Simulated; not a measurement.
# Sm3BRh: from a guess to a relaxed structure, part 2 of 2

The task: take a trial cell of Sm3BRh to zero force and stress.

DFT PBE, scalar-relativistic, plane waves, PAW; 4f electrons in the core of a trivalent norm-conserving potential. The steps go on from the part before.

## (4) Spin check on a coarse mesh

input.yaml reads:

```yaml
crystal:
  lattice:
    - [5.0105787859, 0.0, 0.0]
    - [0.0, 5.0105787859, 0.0]
    - [0.0, 0.0, 5.0105787859]
  atoms:
    - { symbol: Sm, position: [0.0, 0.5, 0.5] }
    - { symbol: Sm, position: [0.5, 0.5, 0.0] }
    - { symbol: Sm, position: [0.5, 0.0, 0.5] }
    - { symbol: B, position: [0.5, 0.5, 0.5] }
    - { symbol: Rh, position: [0.0, 0.0, 0.0], spin: 1.0 }
basis:
  ecutwfc: 690
kpoints:
  mp_grid: { grid: [4, 4, 4] }
hamiltonian:
  xc: pbe
  pseudopotentials:
    kind: paw
    paw: { Sm: "pseudopotentials/pbe/nc/lanthanide_3plus/Sm.nc.paw" }
scf:
  occupations: { method: gaussian, width: 0.1 }
  lower_state_search: "off"
output:
  forces: true
  stress: true
  eigenvalues: true
  populations: true
magnetization:
  spin_polarized: true
```

The run is started by

```bash
> dft run input.yaml --threads 1 --pin off --max-ram 2560MiB --backend cpu --events-out ev --progress --plain --runs-dir out
```

Log, cut to the lines that bear on the results:

```text
[...]
SCF converged after 18 iterations
Magnetization: 0.0000 μB (26.5000 up, 26.5000 down)
Absolute magnetization: 0.0000 μB (∫|ρ↑−ρ↓|, with the PAW one-centre terms)
Spin contamination: 0.0000 ħ² per cell (⟨S²⟩ above its minimum at these occupations)
Per-site moments (μB) at R_I (Å): [(1.1822220791470325e-6, 1.0334318745918751), (1.182222079244198e-6, 1.0334318745918751), (1.1822220791777656e-6, 1.0334318745918751), (2.753914286808978e-6, 1.0334318745918751), (-9.779980352696348e-8, 1.4614933728364814)]
Free energy (F): -9829.013564 eV
[...]
E sigma→0 (E₀):  -9829.000729 eV
Entropy (-TS):   -0.025669 eV (-5.134 meV/atom)
Fermi energy:    11.045780 eV
[...]
--- Forces (eV/Å), atoms counted from 1 ---
  atom   1  Sm     0.00000000     0.00000000    -0.00000000
  atom   2  Sm     0.00000000    -0.00000000    -0.00000000
  atom   3  Sm     0.00000000    -0.00000000    -0.00000000
  atom   4  B      0.00000000     0.00000000     0.00000000
  atom   5  Rh    -0.00000000     0.00000000     0.00000000
[...]
--- Stress (GPa, compression-positive) ---
       -0.003554       0.000000      -0.000000
        0.000000      -0.003554       0.000000
       -0.000000       0.000000      -0.003554
  P = ⅓ Tr σ = -0.0036 GPa (-0.036 kbar)
--- Band table (eV; the first three rows and the last of 20) ---
[...]
--- Löwdin populations: 5 sites ---
  site symbol       q [e]    m [muB]
     0     Sm     10.6639     0.0000
     1     Sm     10.6639     0.0000
     2     Sm     10.6639     0.0000
     3      B      3.6127     0.0000
     4     Rh     17.2634    -0.0000
  spilling = 0.002497 (of n_electrons = 53.000000)
```

Run time: 18 s. Hardware: 1 thread of Arm Neoverse V2, shared host; peak memory 0.52 GiB.

Per atom:

| atom | Löwdin electrons |
| --- | --- |
| Sm1 | 10.66 |
| Sm2 | 10.66 |
| Sm3 | 10.66 |
| B4 | 3.61 |
| Rh5 | 17.26 |

The same cell is solved with trial moments on Rh. The largest site moment that stays is 0.00 μB and the cell's total 0.00 μB. The workflow keeps spin only above 0.25 μB on a site, so the next run goes without spin.

## (5) Final relaxation

The end of the coarse run is made exact in the group found at a tolerance of 0.06 Å and reduced to its primitive cell.

input.yaml reads:

```yaml
crystal:
  lattice:
    - [5.0105787859, 0.0, 0.0]
    - [0.0, 5.0105787859, 0.0]
    - [0.0, 0.0, 5.0105787859]
  atoms:
    - { symbol: Sm, position: [0.0, 0.5, 0.5] }
    - { symbol: Sm, position: [0.5, 0.5, 0.0] }
    - { symbol: Sm, position: [0.5, 0.0, 0.5] }
    - { symbol: B, position: [0.5, 0.5, 0.5] }
    - { symbol: Rh, position: [0.0, 0.0, 0.0] }
basis:
  ecutwfc: 690
kpoints:
  mp_grid: { grid: [8, 8, 8] }
hamiltonian:
  xc: pbe
  pseudopotentials:
    kind: paw
    paw: { Sm: "pseudopotentials/pbe/nc/lanthanide_3plus/Sm.nc.paw" }
scf:
  occupations: { method: gaussian, width: 0.1 }
output:
  forces: true
  stress: true
  eigenvalues: true
  write_density: true
  write_potential: true
  elf: true
  volumetric_format: npy
relax:
  adjacent_minimum: "off"
  f_tol: 0.01
  max_steps: 80
  cell: { stress_tol: 0.05 }
```

The run is started by

```bash
> dft run input.yaml --threads 1 --pin off --max-ram 2560MiB --backend cpu --events-out ev --progress --plain --runs-dir out
```

Log, cut to the lines that bear on the results:

```text
Warning: RAYON_NUM_THREADS=1 ignored (pool sized by the plan → 1); use --threads N
Sm: read from a norm-conserving record beside PAW files; such a site has no one-centre terms, and under a hybrid no exact exchange with its core (scaled_semilocal), whatever hamiltonian.pseudopotentials.frozen_core_exchange says
[...]
[... 5 set-up lines as earlier in the session ...]
[...]
Crystal: 5 atoms, lattice volume = 125.795 Å³
Basis set: ecut = 690 eV, 5185 PW (Γ), exchange–correlation on 90×90×90 points (8 copies of the dense FFT grid, shifted against one another)
[...]
--- Stress (GPa, compression-positive) ---
       -0.000571      -0.000000       0.000000
        0.000000      -0.000571       0.000000
        0.000000       0.000000      -0.000571
  P = ⅓ Tr σ = -0.0006 GPa (-0.006 kbar)
--- Band table (eV; the first three rows and the last of 35) ---
[...]
--- Relaxed structure (3 steps of the walk, 3 accepted, 1 SCFs on fresh bases) ---
  F+E_penalty+E_count = -9828.97644158 eV   max|allowed force component| = 3.000e-29 eV/Å   (the final SCF, on the basis selected at the relaxed cell)
  cell:  # Å, volume = 125.4957 Å³
    - [5.00660033413904, 6.419766481290785e-35, -6.419766481290785e-35]
    - [5.7777898331617076e-34, 5.00660033413904, 4.012354050806741e-35]
    - [-6.419766481290785e-35, 4.012354050806741e-35, 5.00660033413904]
  atoms:
    - { symbol: Sm, position: [1.5014560523082535e-38, 0.5, 0.5] }
    - { symbol: Sm, position: [0.5, 0.5, 1.876820066251894e-38] }
    - { symbol: Sm, position: [0.5, -2.4085857489213885e-38, 0.5] }
    - { symbol: B, position: [0.5, 0.5, 0.5] }
    - { symbol: Rh, position: [2.1520870069878683e-37, 6.193506216933261e-38, -1.876820068815642e-38] }
```

Run time: 67 s. Hardware: 1 thread of Arm Neoverse V2, shared host; peak memory 0.55 GiB.

The steps of the relaxation:

```csv
step,energy from step 1 (eV/cell),largest force component (eV/Å),pressure (GPa),volume (Å³)
1,0.0000,0.0000,-0.14,125.80
2,-0.0001,0.0000,0.11,125.26
3,-0.0001,0.0000,0.00,125.50
4,-0.0001,0.0000,0.00,125.50
```

Step 1 is the start. Step 4 repeats the geometry before it on a plane-wave basis chosen anew for that cell, so its energy need not be comparable with the rows above.

|  | before | after | change |
| --- | --- | --- | --- |
| a (Å) | 5.011 | 5.007 | -0.1 % |
| b (Å) | 5.011 | 5.007 | -0.1 % |
| c (Å) | 5.011 | 5.007 | -0.1 % |
| volume (Å³/atom) | 25.16 | 25.10 | -0.2 % |
| shortest distance (Å) | 2.505 | 2.503 | -0.1 % |
| space group (0.01 Å) | Pm-3m | Pm-3m | same |

Forces and stress were held to the start's 48 operations: a distortion of lower symmetry was not tested.

Density in a lattice plane of the grid's cell (edges 5.01 and 5.01 Å, at 0.500 of the third edge), which holds Sm and B.

Ten even steps from '0' (0.06 e/Å³) to '9' (2.29 e/Å³):
```
000000025995359952000000
000000013699999631000000
000000001357875310000000
000000000122322100000000
000000000011111000000000
221100000011111000000112
775310001112221110001357
999631111122222111113699
359952111222122211125995
027962111221012211126972
359952111222122211125995
999631111122222111113699
775310001112221110001357
221100000011111000000112
000000000011111000000000
000000000122322100000000
000000001357875310000000
000000013699999631000000
000000025995359952000000
000000026972027962000000
```
Columns run along the first of these edges and rows up along the second, over one cell in 24 and 20 even steps from the bottom left corner. Atoms in the plane (fractional): Sm at (0.00, 0.50), Sm at (0.50, 0.00), B at (0.50, 0.50).

ELF in the same plane.

Ten even steps from '0' (0.03) to '9' (0.86):
```
443210259973137995201234
332110137998789973101123
111100014789998741000111
000000011245654211000000
221000122222222222100012
775311245655555654211357
999741257888888875214799
789963258876567885236998
137984257751015775248973
005985247730003774258950
137984257751015775248973
789963258876567885236998
999741257888888875214799
775311245655555654211357
221000122222222222100012
000000011245654211000000
111100014789998741000111
332110137998789973101123
443210259973137995201234
443210269950005996201234
```
Columns run along the first of these edges and rows up along the second, over one cell in 24 and 20 even steps from the bottom left corner. Atoms in the plane (fractional): Sm at (0.00, 0.50), Sm at (0.50, 0.00), B at (0.50, 0.50).

Both are smooth fields of the valence electrons: close to the nuclei they are not physical.

The highest ELF values outside the cores: 0.80 beside B, off the lines to its neighbours, 0.9 Å from B.

## (6) What came out

This closing draws on all 2 parts. Changes of volume or cell count from the first structure of part 1.

| quantity | value |
| --- | --- |
| symmetry at the end (tolerance 0.05 Å) | space group Pm-3m (No. 221) |
| conventional cell | a = 5.007 Å, b = 5.007 Å, c = 5.007 Å, α = 90.00°, β = 90.00°, γ = 90.00° |
| volume | 25.10 Å³/atom |
| energy over the elements | +0.10 eV/atom |
| gap on the mesh | none (metal) |

The symmetry goes from space group Pmmm (No. 47) to space group Pm-3m (No. 221), and the volume per atom grows by 33.9 % from the first guess. The formation energy is positive, so the separate elements lie lower. No finished test with a distortion of lower symmetry is shown, so the end may be a saddle point. Spin-orbit coupling is left out for Sm. The lanthanide's 4f electrons sit in the core of its potential, so it is trivalent by construction and shows no f bands or moments. Other magnetic orders were not searched.
